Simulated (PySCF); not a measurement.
# CH3F2InO (SMILES C[O][In]([F])[F]) at 6 levels

We compute a comparison of 6 runs (HF/STO-3G, HF/def2-SVP, PBE/STO-3G, wB97X/STO-3G, TPSS/def2-SVP, MP2/def2-SVP) of CH3F2InO. 

The results are computed with PySCF 2.14.0.

1 further run of the same task is left out (set aside as unsound or not needed).

## Step 1: The structure to begin with

CH3F2InO: 8 atoms, total charge 0, spin state singlet. As SMILES, `C[O][In]([F])[F]`. The shape is that of a PBE0-D4/def2-TZVP optimisation.

Bond lengths: C1–O2 1.414 Å, O2–In3 1.954 Å, In3–F4 1.936 Å, In3–F5 1.924 Å, C1–H6 1.094 Å, C1–H7 1.096 Å, C1–H8 1.096 Å. Angles: C1–O2–In3 121.6°, O2–In3–F4 121.6°, O2–In3–F5 123.3°, F4–In3–F5 115.1°, O2–C1–H6 107.1°, O2–C1–H7 112.6°, O2–C1–H8 112.6°, H6–C1–H7 108.0°, H6–C1–H8 108.1°, H7–C1–H8 108.2°.

## Step 2: Energy and forces at HF/STO-3G (run 1)

The input, mol.xyz:

```xyz
8

C     -0.370900    -0.710900     1.103600
O      0.381300     0.418500     0.704400
In     0.524700     0.940200    -1.172900
F     -0.354700    -0.064400    -2.575300
F      1.533100     2.465400    -1.771400
H     -0.291200    -0.781900     2.191900
H      0.009800    -1.643900     0.673800
H     -1.432100    -0.622900     0.845900
```

The input, job.py:

```python
import pyscf.grad
from pyscf import gto

molecule = gto.M(
    atom='mol.xyz',
    max_memory=1860,
    verbose=3,
    basis='sto-3g',
)

hf = molecule.RHF()
hf.conv_tol = 1e-10
hf.kernel()
if not hf.converged:
    hf = hf.newton().run(hf.mo_coeff, hf.mo_occ)

energy = hf.e_tot
print('Final energy', energy)
grad = hf.Gradients().kernel()
dip = hf.dip_moment()
pop, q = hf.mulliken_pop()
```

The run is started by

```console
$ OMP_NUM_THREADS=1 python job.py
```

The log of the run:

```text
converged SCF energy = -5991.9620915234
Final energy -5991.962091523401
[... 8 lines left out ...]
Dipole moment(X, Y, Z, Debye): -0.28872, -0.45705,  0.31364
[... 59 lines left out ...]
charge of    7H =      0.03535
```

It took 15 s on 1 thread of Intel Xeon at 2.50GHz (Skylake/Cascade Lake), shared host; peak memory 0.12 GiB.

## Step 3: Energy and forces at HF/def2-SVP (core potential) (run 2)

The input, run.py:

```python
import pyscf.grad
from pyscf import gto

molecule = gto.Mole()
molecule.atom = '''
C       -0.370900      -0.710900       1.103600
O        0.381300       0.418500       0.704400
In       0.524700       0.940200      -1.172900
F       -0.354700      -0.064400      -2.575300
F        1.533100       2.465400      -1.771400
H       -0.291200      -0.781900       2.191900
H        0.009800      -1.643900       0.673800
H       -1.432100      -0.622900       0.845900
'''
molecule.charge = 0
molecule.max_memory = 1860
molecule.basis = 'def2-svp'
molecule.verbose = 3
molecule.ecp = {'In': 'def2-svp'}
molecule.build()

mf = molecule.RHF()
mf.conv_tol = 1e-10
mf.kernel()
if not mf.converged:
    mf = mf.newton().run(mf.mo_coeff, mf.mo_occ)

e_final = mf.e_tot
print('Final energy', e_final)
grad = mf.Gradients().kernel()
mf.analyze()
```

The run is started by

```console
$ OMP_NUM_THREADS=1 python run.py
```

The log of the run:

```text
converged SCF energy = -502.345591971933
[... 21 lines left out ...]
MO #12  energy= -1.09718890460378  occ= 2
[... 16 lines left out ...]
MO #29  energy= 0.030043643024374  occ= 0
[... 16 lines left out ...]
MO #46  energy= 0.712014019262202  occ= 0
[... 16 lines left out ...]
MO #63  energy= 1.7641805023975    occ= 0
[... 16 lines left out ...]
MO #80  energy= 3.25007941178754   occ= 0
[... 16 lines left out ...]
MO #97  energy= 61.6362962673926   occ= 0
[... 9 lines left out ...]
Dipole moment(X, Y, Z, Debye): -0.83890, -1.49523,  1.86109
```

Run time: 38 s. Hardware: 1 thread of Intel Xeon at 2.50GHz (Skylake/Cascade Lake), shared host; peak memory 0.2 GiB.

Runs 3 to 5 aren't shown in full; the table further down has their settings and results.

## Step 4: Energy and gradient at MP2/def2-SVP (core potential) (run 6)

The input, input.xyz:

```xyz
8

C     -0.370900    -0.710900     1.103600
O      0.381300     0.418500     0.704400
In     0.524700     0.940200    -1.172900
F     -0.354700    -0.064400    -2.575300
F      1.533100     2.465400    -1.771400
H     -0.291200    -0.781900     2.191900
H      0.009800    -1.643900     0.673800
H     -1.432100    -0.622900     0.845900
```

The input, input.py:

```python
# C[O][In]([F])[F]
import pyscf.grad
from pyscf import gto, scf, mp

mol = gto.M(
    atom='input.xyz',
    charge=0,
    max_memory=1860,
    basis='def2-svp',
    ecp={'In': 'def2-svp'},
    verbose=3,
)

mf = scf.RHF(mol)
mf.conv_tol = 1e-10
mf.kernel()
if not mf.converged:
    mf = mf.newton().run(mf.mo_coeff, mf.mo_occ)

pt = mp.MP2(mf, frozen=8).run()
etot = pt.e_tot
print('Final energy', etot)
grad = pt.Gradients().kernel()
dip = mf.dip_moment()
pop, q = mf.mulliken_pop()
```

The run is started by

```console
$ OMP_NUM_THREADS=1 python input.py
```

The log of the run:

```text
converged SCF energy = -502.345591971933
[... 2 lines left out ...]
Final energy -503.1354077229752
[... 8 lines left out ...]
Dipole moment(X, Y, Z, Debye): -0.83890, -1.49523,  1.86109
[... 106 lines left out ...]
charge of    7H =      0.01676
```

Wall time 55 s (1 thread of Intel Xeon at 2.50GHz (Skylake/Cascade Lake), shared host); peak memory 0.91 GiB.

## Step 5: The series

```csv
run,level,core potential,integration grid,energy (Eh),dipole moment (D) of the reference,HOMO energy (eV),LUMO energy (eV),wall time
1,HF/STO-3G,–,–,-5991.962092,0.62,-7.79,6.49,15 s
2,HF/def2-SVP (core potential),def2-svp,–,-502.345592,2.53,-12.46,0.82,38 s
3,PBE/STO-3G,–,5,-5994.366342,0.51,-1.60,2.08,74 s
4,wB97X/STO-3G,–,5,-5995.394203,0.50,-5.74,5.44,1.9 min
5,TPSS/def2-SVP (core potential),def2-svp,5,-504.694274,2.44,-6.84,-3.31,3.3 min
6,MP2/def2-SVP (core potential),def2-svp,–,-503.135408,2.53,-12.46,0.82,55 s
```

## Step 6: Results

```
                                          quantity          value
                               run 6: total energy  -503.13541 Eh
       run 6: dipole moment (Hartree–Fock density)         2.53 D
        run 6: HOMO energy (Hartree–Fock orbitals)      -12.46 eV
        run 6: LUMO energy (Hartree–Fock orbitals)        0.82 eV
      run 6: HOMO–LUMO gap (Hartree–Fock orbitals)       13.27 eV
run 6: correlation energy (8 core orbitals frozen)     -789.8 mEh
                   run 6: largest force on an atom     0.580 eV/Å
```

What this shows: Over runs 1, 2, 3, 4, 5 the dipole moment (its size) runs from 0.50 D (wB97X/STO-3G) to 2.53 D (HF/def2-SVP). The two ends differ in method and basis and core potential. Over runs 1, 2, 3, 4, 5 the HOMO–LUMO gap runs from 3.53 eV (TPSS/def2-SVP) to 14.28 eV (HF/STO-3G). Totals of different functionals can't be ranked against each other. Some runs of one species differ in core potentials or relativity; totals across that change don't compare. In runs 1, 3, 4 the basis is minimal, so the values are rough. In runs 1, 3, 4 relativity is left out where basis or elements ask for it. All runs together took 8.2 min, the longest 3.3 min.
